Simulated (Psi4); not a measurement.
# BrHZn (SMILES [ZnH][Br]) at B3LYP/cc-pVDZ (density fitting with def2-universal-jkfit, sweep point 3)

Aim: the electronic atomisation energy of BrHZn at B3LYP/cc-pVDZ (density fitting with def2-universal-jkfit, sweep point 3), from 4 runs. 

The results are computed with Psi4 1.11.

### 1 The structure to begin with

The species is BrHZn (3 atoms), typed as a singlet with charge 0. As SMILES, `[ZnH][Br]`. The shape is that of a PBE0-D4/def2-TZVP optimisation.

Bond lengths: Zn1–Br2 2.242 Å, Zn1–H3 1.524 Å. Angles: Br2–Zn1–H3 180.0°.

### 2 A single-point energy at B3LYP/cc-pVDZ (density fitting with def2-universal-jkfit, sweep point 3) (run 1)

calc.in

```
memory 1600 mb

molecule {
  Zn    -0.193800    -0.111300    -0.118200
  Br     1.589400     0.729900     0.948500
  H     -1.406500    -0.683300    -0.843500
  units angstrom
  symmetry c1
}

set {
  puream true
  scf_type df
  dft_radial_points 99
  dft_spherical_points 590
  df_basis_scf def2-universal-jkfit
}

E = energy("b3lyp/cc-pVDZ")
print_variables()
```

Started as:

```sh
$ psi4 calc.in calc.out -n 1
```

calc.out:

```text
Psi4 1.11 release

   => Loading Basis Set <=

    Name: CC-PVDZ
    Role: ORBITAL
    Keyword: BASIS

         ---------------------------------------------------------
                                   SCF
                              RKS Reference
                        1 Threads,   1525 MiB Core
         ---------------------------------------------------------

  ==> Geometry <==

    Molecular point group: c1
    Full point group: C1

    Geometry (in Angstrom), charge = 0, multiplicity = 1:

[... 89 lines left out ...]
    Weights Tolerance      =       1.00E-15
[... 61 lines left out ...]
   @DF-RKS iter   5: -4354.28465887837501   -1.98138e-02   1.51531e-03 DIIS/ADIIS
[... 31 lines left out ...]
    Final Occupation by Irrep:
[... 14 lines left out ...]
    VV10 Nonlocal Energy =                  0.0000000000000000
[... 42 lines left out ...]
  "SCF TOTAL ENERGY"            =>   -4354.291876605613
[... 5 lines left out ...]
  Array Variable Map:
  ----------------------------------------------------------------------------
  "CURRENT DIPOLE"              =>      -0.000030995072 ... -0.557941551361 1 by 3
  "SCF DIPOLE"                  =>      -0.000030995072 ... -0.557941551361 1 by 3
  "SCF TOTAL ENERGIES"          =>   -4350.010215014327 ... -4354.291876605613 1 by 11

    Psi4 run time: 0:00:07.77
```

It took 8.7 s on 1 thread of AMD EPYC 9R45 (Zen 5), shared host; peak memory 1 GiB.

### 3 The Br atom (run 2)

br.inp

```
memory 1.6 GB

molecule mol {
  0 2
  Br     0.000000     0.000000     0.000000
  symmetry c1
}

set basis cc-pVDZ
set reference uks
set puream true
set scf_type df
set dft_radial_points 99
set dft_spherical_points 590
set df_basis_scf def2-universal-jkfit
set maxiter 150

E = energy('b3lyp')
```

Run the same way, it converges to -2574.11285 Eh (log not shown).

Run 3 isn't shown in full; the table further down has it.

### 4 The Zn atom, same level (run 4)

calc.inp

```
memory 1600 mb

molecule {
  0 1
  Zn     0.000000     0.000000     0.000000
  symmetry c1
}

set {
  basis                cc-pVDZ
  puream               true
  scf_type             df
  dft_radial_points    99
  dft_spherical_points 590
  df_basis_scf         def2-universal-jkfit
}

result = energy("b3lyp")
```

Run the same way, it converges to -1779.49081 Eh (log not shown).

### 5 All runs side by side

| run | level | SCF iteration cap | partner | energy (Eh) | dipole moment (D) | HOMO energy (eV) | LUMO energy (eV) | wall time |
| --- | --- | --- | --- | --- | --- | --- | --- | --- |
| 1 | B3LYP/cc-pVDZ (density fitting with def2-universal-jkfit, sweep point 3) | – | base | -4354.291877 | 1.42 | -7.99 | -0.91 | 8.7 s |
| 2 | UB3LYP/cc-pVDZ (density fitting with def2-universal-jkfit, sweep point 3) | 150 | atoms | -2574.112847 | 0.00 | -8.28 | -6.29 | 1.8 s |
| 3 | UB3LYP/cc-pVDZ (density fitting with def2-universal-jkfit, sweep point 3) | 150 | atoms | -0.501313 | 0.00 | -8.70 | – | 1.2 s |
| 4 | B3LYP/cc-pVDZ (density fitting with def2-universal-jkfit, sweep point 3) | – | atoms | -1779.490814 | 0.00 | -6.52 | -0.72 | 3.6 s |

### 6 What came out

Level: B3LYP/cc-pVDZ (density fitting with def2-universal-jkfit, sweep point 3).

| quantity | value |
| --- | --- |
| Zn atom: total energy | -1779.49081 Eh |
| Zn atom: dipole moment | 0.00 D |
| Zn atom: HOMO energy | -6.52 eV |
| Zn atom: LUMO energy | -0.72 eV |
| Zn atom: HOMO–LUMO gap | 5.80 eV |
| electronic atomisation energy | 5.086 eV |

What this shows: Taking the molecule apart into free atoms costs 5.09 eV (117 kcal/mol), before zero-point energy and without spin-orbit coupling. All runs together took 15 s, the longest 8.7 s.
